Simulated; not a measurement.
# WC4: what a guessed cell relaxes into, part 2 of 3

Where does this trial cell of WC4 go when cell and atoms are let free?

DFT PBE, scalar-relativistic, plane waves, PAW.

**4. Coarse relaxation, continued**

The end of the coarse run is made exact in the group found at a tolerance of 0.06 Å and reduced to its primitive cell.

File input.yaml:

```yaml
crystal:
  lattice:
    - [3.4289474727, 0.0, 0.0]
    - [0.0, 3.4289474727, 0.0]
    - [0.0, 0.0, 3.4289474727]
  atoms:
    - { symbol: W, position: [0.5, 0.5, 0.5] }
    - { symbol: C, position: [0.5, 0.0, 0.0] }
    - { symbol: C, position: [0.0, 0.5, 0.0] }
    - { symbol: C, position: [0.0, 0.0, 0.5] }
    - { symbol: C, position: [0.0, 0.0, 0.0] }
basis:
  ecutwfc: 420
kpoints:
  mp_grid: { grid: [6, 6, 6] }
hamiltonian:
  xc: pbe
scf:
  occupations: { method: gaussian, width: 0.1 }
  lower_state_search: "off"
output:
  forces: true
  stress: true
  eigenvalues: true
relax:
  adjacent_minimum: "off"
  f_tol: 0.04
  max_steps: 70
  cell: { stress_tol: 0.4 }
```

Run with:

```bash
> dft run input.yaml --threads 1 --pin off --max-ram 2560MiB --backend cpu --events-out ev --progress --plain --runs-dir out
```

Log:

```text
Warning: RAYON_NUM_THREADS=1 ignored (pool sized by the plan → 1); use --threads N
Engine: dft, aarch64-unknown-linux-gnu
Pseudopotentials: kind: paw
Pseudopotential: W, paw, valence charge 14, recommended cutoff 420 eV (normal), W.paw
Pseudopotential: C, paw, valence charge 4, recommended cutoff 420 eV (normal), C.paw
Functional definition: PBE
  parameter kappa = 0.804
  parameter beta = 0.06672455060314922
  exchange = pbe_x(kappa = kappa, mu = beta*pi^2/3)
  correlation = pbe_c(beta = beta)
Crystal: 5 atoms, lattice volume = 40.316 Å³
Basis set: ecut = 420 eV, 751 PW (Γ), exchange–correlation on 48×48×48 points (8 copies of the dense FFT grid, shifted against one another)
Bands: 20, of which v1, the nominal top of the filled ones, is band 15 counted from 1 (14 counted from 0)
Symmetry: 48 space group operations
Space group: Pm-3m (ITA 221), of the structure as read, at distance tolerance 3.4e-5 Å
k-points: 20 of 216
Non-local potential: W, projectors of the file, l = 0: 3, l = 1: 2, l = 2: 2, l = 3: 1
Non-local potential: C, projectors of the file, l = 0: 2, l = 1: 2, l = 2: 1
PAW form: soft (Blöchl's): semilocal exchange-correlation on the pseudo side does not see the compensation charge
PAW one-centre angular grid: W, 590 points (default); XC on 64 Gauss nodes
PAW one-centre angular grid: C, 110 points (default); XC on 64 Gauss nodes
Initial density: superposition of atomic densities (neutral atoms: chi_scale 0, normalization atom), corrected by the library's trained network
Initial wavefunctions: pseudopotential atomic-orbital guess
Functional: x = pbe(κ = 0.804, μ = 0.2195149727645171), c = pbe(β = 0.06672455060314922)
SCF iter   1: F=—  HF=-11374.885883 eV  |F-HF|=—  |Δ(HF+E_count)|=         —  Δρ=1.63e-2  dr2=1.75e-1  ethr=1.77e-3  ⟨swp⟩=5.0  Hψ=1941  notcnv=0
preconditioner: auto → Kerker (q_TF=auto, 2.597 Å⁻¹)  [metal: Δε(μ)=0.007 eV  Ē_g=8.894 eV  σ=0.100 eV  W_gap=0.04  n_scr=18 (ndim 8)  ℏωp=27.4 eV  f_vac=0.000  D(μ)=4.98/eV (n_scr^D=80)]
SCF iter   2: F=—  HF=-11374.870637 eV  |F-HF|=—  |Δ(HF+E_count)|=   1.52e-2  Δρ=8.40e-3  dr2=4.25e-2  ethr=5.82e-4  ⟨swp⟩=1.0  Hψ=560  notcnv=0
SCF iter   3: F=—  HF=-11374.866099 eV  |F-HF|=—  |Δ(HF+E_count)|=   4.54e-3  Δρ=1.00e-3  dr2=2.14e-4  ethr=1.42e-4  ⟨swp⟩=1.0  Hψ=389  notcnv=0
SCF iter   4: F=—  HF=-11374.866069 eV  |F-HF|=—  |Δ(HF+E_count)|=   3.00e-5  Δρ=2.26e-4  dr2=1.60e-5  ethr=7.13e-7  ⟨swp⟩=2.3  Hψ=578  notcnv=0
SCF iter   5: F=—  HF=-11374.866087 eV  |F-HF|=—  |Δ(HF+E_count)|=   1.82e-5  Δρ=4.72e-5  dr2=8.92e-7  ethr=5.35e-8  ⟨swp⟩=2.1  Hψ=569  notcnv=0
SCF iter   6: F=-11374.866087 eV  HF=-11374.866087 eV  |F-HF|=2.66e-9  |Δ(HF+E_count)|=   1.26e-7  Δρ=6.13e-6  dr2=8.25e-9  ethr=3.33e-10  ⟨swp⟩=6.5  Hψ=1626  notcnv=0
SCF 1 converged in 6 iterations: F = -11374.866087 eV  dr2 = 8.25e-9
relax step   1: F+E_penalty+E_count = -11374.86608719 eV  Δ(F+E_penalty+E_count) = +0.000e0 eV  max|allowed force component| = 3.961e-29 eV/Å  Δτ_max = 0.0000 Å  P = -3.898 GPa  Ω = 40.316 Å³  (6 SCF iters, dr2 threshold 1.00e-7 eV, accepted)
Crystal: 5 atoms, lattice volume = 39.851 Å³
Initial density: handed on by an earlier stage of this run
Initial wavefunctions: those handed on with the density
iter 1 solved again at ethr=2.42e-5 eV; its pass at ethr=3.10e-3 eV (dr2=7.26e-3 eV) is discarded
SCF iter   1: F=—  HF=-11374.875221 eV  |F-HF|=—  |Δ(HF+E_count)|=         —  Δρ=3.14e-3  dr2=7.13e-3  ethr=2.42e-5  ⟨swp⟩=1.0  Hψ=2100  notcnv=0
preconditioner: auto → Kerker (q_TF=auto, 2.602 Å⁻¹)  [metal: Δε(μ)=0.048 eV  Ē_g=9.026 eV  σ=0.100 eV  W_gap=0.26  n_scr=18 (ndim 8)  ℏωp=27.6 eV  f_vac=0.000  D(μ)=4.41/eV (n_scr^D=56)]
SCF iter   2: F=—  HF=-11374.874611 eV  |F-HF|=—  |Δ(HF+E_count)|=   6.10e-4  Δρ=1.59e-3  dr2=1.91e-3  ethr=2.38e-5  ⟨swp⟩=1.0  Hψ=400  notcnv=0
SCF iter   3: F=—  HF=-11374.874376 eV  |F-HF|=—  |Δ(HF+E_count)|=   2.35e-4  Δρ=1.24e-4  dr2=3.25e-6  ethr=6.36e-6  ⟨swp⟩=1.6  Hψ=427  notcnv=0
SCF iter   4: F=—  HF=-11374.874387 eV  |F-HF|=—  |Δ(HF+E_count)|=   1.18e-5  Δρ=3.39e-5  dr2=5.94e-7  ethr=1.08e-8  ⟨swp⟩=2.5  Hψ=735  notcnv=0
iter 5 did not close the SCF: its close was put off for the readings that it lacked (scf_convergence_deferred on its scf_iter line)
SCF iter   5: F=-11374.874387 eV  HF=-11374.874387 eV  |F-HF|=6.98e-10  |Δ(HF+E_count)|=   9.58e-9  Δρ=6.18e-6  dr2=7.40e-9  ethr=1.98e-9  ⟨swp⟩=1.6  Hψ=510  notcnv=0
SCF iter   6: F=-11374.874387 eV  HF=-11374.874387 eV  |F-HF|=7.28e-12  |Δ(HF+E_count)|=   1.23e-9  Δρ=1.08e-6  dr2=3.30e-10  ethr=2.47e-11  ⟨swp⟩=1.2  Hψ=1176  notcnv=0
SCF 2 converged in 6 iterations: F = -11374.874387 eV  dr2 = 3.30e-10
relax step   2: F+E_penalty+E_count = -11374.87438737 eV  Δ(F+E_penalty+E_count) = -8.300e-3 eV  max|allowed force component| = 1.177e-29 eV/Å  Δτ_max = 0.0000 Å  P = -0.719 GPa  Ω = 39.851 Å³  energy of the carried Pulay correction = +1.536e-3 eV  (6 SCF iters, dr2 threshold 5.00e-7 eV, accepted)
Crystal: 5 atoms, lattice volume = 39.747 Å³
iter 1 solved again at ethr=1.23e-6 eV; its pass at ethr=3.10e-3 eV (dr2=3.70e-4 eV) is discarded
SCF iter   1: F=—  HF=-11374.874987 eV  |F-HF|=—  |Δ(HF+E_count)|=         —  Δρ=7.09e-4  dr2=3.65e-4  ethr=1.23e-6  ⟨swp⟩=1.0  Hψ=2037  notcnv=0
preconditioner: auto → none  [metal: Δε(μ)=0.064 eV  Ē_g=9.040 eV  σ=0.100 eV  W_gap=0.35  n_scr=6 (ndim 8)  ℏωp=27.6 eV  f_vac=0.000  D(μ)=4.51/eV (n_scr^D=80)]
SCF iter   2: F=—  HF=-11374.874967 eV  |F-HF|=—  |Δ(HF+E_count)|=   2.02e-5  Δρ=2.60e-4  dr2=4.99e-5  ethr=1.22e-6  ⟨swp⟩=1.0  Hψ=400  notcnv=0
iter 3 did not close the SCF: its close was put off for the readings that it lacked (scf_convergence_deferred on its scf_iter line)
SCF iter   3: F=-11374.874961 eV  HF=-11374.874961 eV  |F-HF|=1.36e-7  |Δ(HF+E_count)|=   5.85e-6  Δρ=2.70e-5  dr2=2.81e-7  ethr=1.66e-7  ⟨swp⟩=1.4  Hψ=414  notcnv=0
iter 4 did not close the SCF: its close was put off for the readings that it lacked (scf_convergence_deferred on its scf_iter line)
SCF iter   4: F=-11374.874961 eV  HF=-11374.874961 eV  |F-HF|=3.39e-9  |Δ(HF+E_count)|=   2.34e-8  Δρ=4.09e-6  dr2=6.26e-9  ethr=9.36e-10  ⟨swp⟩=2.1  Hψ=518  notcnv=0
iter 5 did not close the SCF: its close was put off for the readings that it lacked (scf_convergence_deferred on its scf_iter line)
SCF iter   5: F=-11374.874961 eV  HF=-11374.874961 eV  |F-HF|=2.22e-10  |Δ(HF+E_count)|=  9.82e-10  Δρ=1.16e-6  dr2=4.02e-10  ethr=2.09e-11  ⟨swp⟩=2.2  Hψ=617  notcnv=0
SCF iter   6: F=-11374.874961 eV  HF=-11374.874961 eV  |F-HF|=1.09e-11  |Δ(HF+E_count)|=  2.55e-11  Δρ=2.87e-7  dr2=2.30e-11  ethr=1.34e-12  ⟨swp⟩=1.1  Hψ=1039  notcnv=0
SCF 3 converged in 6 iterations: F = -11374.874961 eV  dr2 = 2.30e-11
relax step   3: F+E_penalty+E_count = -11374.87496072 eV  Δ(F+E_penalty+E_count) = -5.734e-4 eV  max|allowed force component| = 4.851e-30 eV/Å  Δτ_max = 0.0000 Å  P = +0.018 GPa  Ω = 39.747 Å³  energy of the carried Pulay correction = +1.882e-3 eV  (6 SCF iters, dr2 threshold 5.00e-7 eV, accepted)
Initial wavefunctions: pseudopotential atomic-orbital guess (no wavefunctions were taken with the density)
iter 1 solved again at ethr=3.40e-8 eV; its pass at ethr=3.10e-3 eV (dr2=1.02e-5 eV) is discarded
SCF iter   1: F=—  HF=-11374.873179 eV  |F-HF|=—  |Δ(HF+E_count)|=         —  Δρ=7.60e-5  dr2=5.59e-7  ethr=3.40e-8  ⟨swp⟩=3.2  Hψ=2953  notcnv=0
preconditioner: auto → none  [metal: Δε(μ)=0.068 eV  Ē_g=9.039 eV  σ=0.100 eV  W_gap=0.37  n_scr=6 (ndim 8)  ℏωp=27.6 eV  f_vac=0.000  D(μ)=4.55/eV (n_scr^D=80)]
SCF iter   2: F=—  HF=-11374.873198 eV  |F-HF|=—  |Δ(HF+E_count)|=   1.88e-5  Δρ=3.72e-5  dr2=8.97e-8  ethr=1.86e-9  ⟨swp⟩=2.3  Hψ=605  notcnv=0
iter 3 did not close the SCF: its close was put off for the readings that it lacked (scf_convergence_deferred on its scf_iter line)
SCF iter   3: F=-11374.873198 eV  HF=-11374.873198 eV  |F-HF|=2.17e-9  |Δ(HF+E_count)|=   1.59e-7  Δρ=4.22e-6  dr2=1.16e-9  ethr=2.99e-10  ⟨swp⟩=2.0  Hψ=604  notcnv=0
iter 4 did not close the SCF: its close was put off for the readings that it lacked (scf_convergence_deferred on its scf_iter line)
SCF iter   4: F=-11374.873198 eV  HF=-11374.873198 eV  |F-HF|=3.82e-11  |Δ(HF+E_count)|=   2.48e-9  Δρ=3.69e-7  dr2=5.90e-11  ethr=3.88e-12  ⟨swp⟩=2.1  Hψ=620  notcnv=0
iter 5 did not close the SCF: its close was put off for the readings that it lacked (scf_convergence_deferred on its scf_iter line)
SCF iter   5: F=-11374.873198 eV  HF=-11374.873198 eV  |F-HF|=1.82e-12  |Δ(HF+E_count)|=  1.82e-12  Δρ=8.72e-8  dr2=1.62e-12  ethr=1.00e-12  ⟨swp⟩=1.0  Hψ=400  notcnv=0
SCF iter   6: F=-11374.873198 eV  HF=-11374.873198 eV  |F-HF|=0.00e0  |Δ(HF+E_count)|=  3.64e-12  Δρ=3.45e-8  dr2=5.30e-13  ethr=1.00e-12  ⟨swp⟩=1.7  Hψ=913  notcnv=0
SCF 4 converged in 6 iterations: F = -11374.873198 eV  dr2 = 5.30e-13
relax step   4: F+E_penalty+E_count = -11374.87319833 eV  Δ(F+E_penalty+E_count) = +1.762e-3 eV  max|allowed force component| = 3.392e-30 eV/Å  Δτ_max = 0.0000 Å  P = -0.042 GPa  Ω = 39.747 Å³  stress off target by 4.18e-2 GPa  SCF on the basis re-selected at this cell (its energy is not comparable with the rows above)  (6 SCF iters)
basis re-selected at this cell: Δ(F+E_penalty+E_count) = +1.762e-3 eV, ΔP = -0.060 GPa vs the last step (what re-selecting the basis moved, of the pressure what is left beyond the Pulay correction that the steps carried, after the strain that the cell walked since its last selection, with what the two solves' SCF thresholds leave and, on support functions, any second-order correction that the steps lacked; it is no measure of the basis error at this ecutwfc). This SCF's stress stands 4.18e-2 GPa from its target on what of the cell is left free (relax.cell.stress_tol is 4.00e-1 GPa) and its largest allowed force component is 3.39e-30 eV/Å (relax.f_tol is 4.00e-2 eV/Å): within both
SCF converged after 6 iterations
Free energy (F): -11374.873198 eV
Harris-Foulkes:  -11374.873198 eV  (|F-HF|=0.00e0)
Internal energy: -11374.850438 eV  (E = F + TS)
E sigma→0 (E₀):  -11374.861818 eV
Entropy (-TS):   -0.022760 eV (-4.552 meV/atom)
Fermi energy:    17.145729 eV
--- Per-component energies (eV) ---
  E_band       = -22.613715
  E_kinetic    = 793.336255
  E_local      = -835.732561  (includes V_loc(G=0)·N_el)
  E_nonlocal   = 110.897816
  E_hartree    = 264.627839
  E_xc         = -456.679743
  E_vxc        = -474.095252  (∫ρ·V_xc dr)
  E_paw        = -8955.153574  (= ΣΔE_a)
  E_vpaw       = -146.275533  (= ΣTr[D̂ρ^β])
  E_aug_tail   = -0.000117  (compensation charges beyond the density's cutoff)
  E_ewald      = -2296.146352
  E_smearing   = -0.022760  (= −TS)
  E_closure    = -0.000000  (closes the sum)
  Σ components = -11374.873198   (vs F -11374.873198, Δ=0.00e0)
--- Forces (eV/Å), atoms counted from 1 ---
  atom   1  W      0.00000000     0.00000000    -0.00000000
  atom   2  C     -0.00000000    -0.00000000     0.00000000
  atom   3  C     -0.00000000     0.00000000     0.00000000
  atom   4  C      0.00000000     0.00000000     0.00000000
  atom   5  C      0.00000000    -0.00000000     0.00000000
  max |Σ_I F_I| component: 4.08e-30 eV/Å
--- Stress (GPa, compression-positive) ---
       -0.041770      -0.000000       0.000000
       -0.000000      -0.041770      -0.000000
        0.000000      -0.000000      -0.041770
  P = ⅓ Tr σ = -0.0418 GPa (-0.418 kbar)
--- Band table (eV; the first three rows and the last of 20) ---
  k-point 0: bands = ["-57.8452", "-22.0047", "-22.0047", "-22.0047", "-2.1055", "8.0717", "8.0717", "8.0717", "8.1131", "8.1131", "13.0901", "16.8161", "16.8161", "16.8161", "17.3231", "17.3231", "17.3231", "17.6440", "17.6440", "18.1504"]
  k-point 1: bands = ["-57.8444", "-22.0345", "-22.0015", "-22.0015", "-1.8244", "5.7270", "8.0988", "8.0988", "8.3662", "10.0692", "14.2245", "14.9724", "15.4454", "15.4454", "16.8877", "17.4694", "17.4694", "17.5522", "18.0576", "19.4976"]
  k-point 2: bands = ["-57.8430", "-22.0935", "-21.9952", "-21.9952", "-1.0878", "3.6015", "8.1383", "8.1383", "9.0755", "11.6780", "12.8331", "14.8081", "14.8081", "16.2503", "16.2503", "16.2512", "16.4282", "17.0373", "19.4520", "21.9557"]
  k-point 19: bands = ["-57.8362", "-22.0908", "-22.0908", "-22.0908", "1.7668", "4.0053", "4.0053", "4.0053", "11.1239", "11.1239", "11.1239", "18.2343", "18.2343", "18.2343", "18.4755", "18.4755", "19.5022", "19.5022", "20.0210", "20.7002"]
--- Relaxed structure (3 steps of the walk, 3 accepted, 1 SCFs on fresh bases) ---
  F+E_penalty+E_count = -11374.87319833 eV   max|allowed force component| = 3.392e-30 eV/Å   (the final SCF, on the basis selected at the relaxed cell)
  cell:  # Å, volume = 39.7466 Å³
    - [3.4127147402662534, -3.209883240645393e-35, 0.0]
    - [-3.209883240645393e-35, 3.4127147402662534, 4.975319023000359e-34]
    - [3.209883240645393e-35, 4.975319023000359e-34, 3.4127147402662534]
  atoms:
    - { symbol: W, position: [0.5, 0.5, 0.5] }
    - { symbol: C, position: [0.5, 3.3641570738314176e-36, 4.680566363577091e-37] }
    - { symbol: C, position: [-1.872226545423387e-36, 0.5, 4.68056636357701e-37] }
    - { symbol: C, position: [-1.287155749977382e-36, -2.925353977241618e-37, 0.5] }
    - { symbol: C, position: [1.0531274318002561e-36, -4.388030965871748e-37, -1.1701415908723224e-37] }
```

Wall time 3.6 s (1 thread of Arm Neoverse V2, shared host); peak memory 0.29 GiB.

The steps of the relaxation:

```
step  energy from step 1 (eV/cell)  largest force component (eV/Å)  pressure (GPa)  volume (Å³)
   1                        0.0000                          0.0000           -3.90        40.32
   2                       -0.0083                          0.0000           -0.72        39.85
   3                       -0.0089                          0.0000            0.02        39.75
   4                       -0.0071                          0.0000           -0.04        39.75
```

Step 1 is the start. Step 4 repeats the geometry before it on a plane-wave basis chosen anew for that cell, so its energy need not be comparable with the rows above.

|  | before | after | change |
| --- | --- | --- | --- |
| a (Å) | 3.429 | 3.413 | -0.5 % |
| b (Å) | 3.429 | 3.413 | -0.5 % |
| c (Å) | 3.429 | 3.413 | -0.5 % |
| volume (Å³/atom) | 8.06 | 7.95 | -1.4 % |
| shortest distance (Å) | 1.714 | 1.706 | -0.5 % |
| space group (0.01 Å) | Pm-3m | Pm-3m | same |

The run keeps the 48 symmetry operations of the start, so it could not have lowered the symmetry.

(Continued in part 3 of 3.)
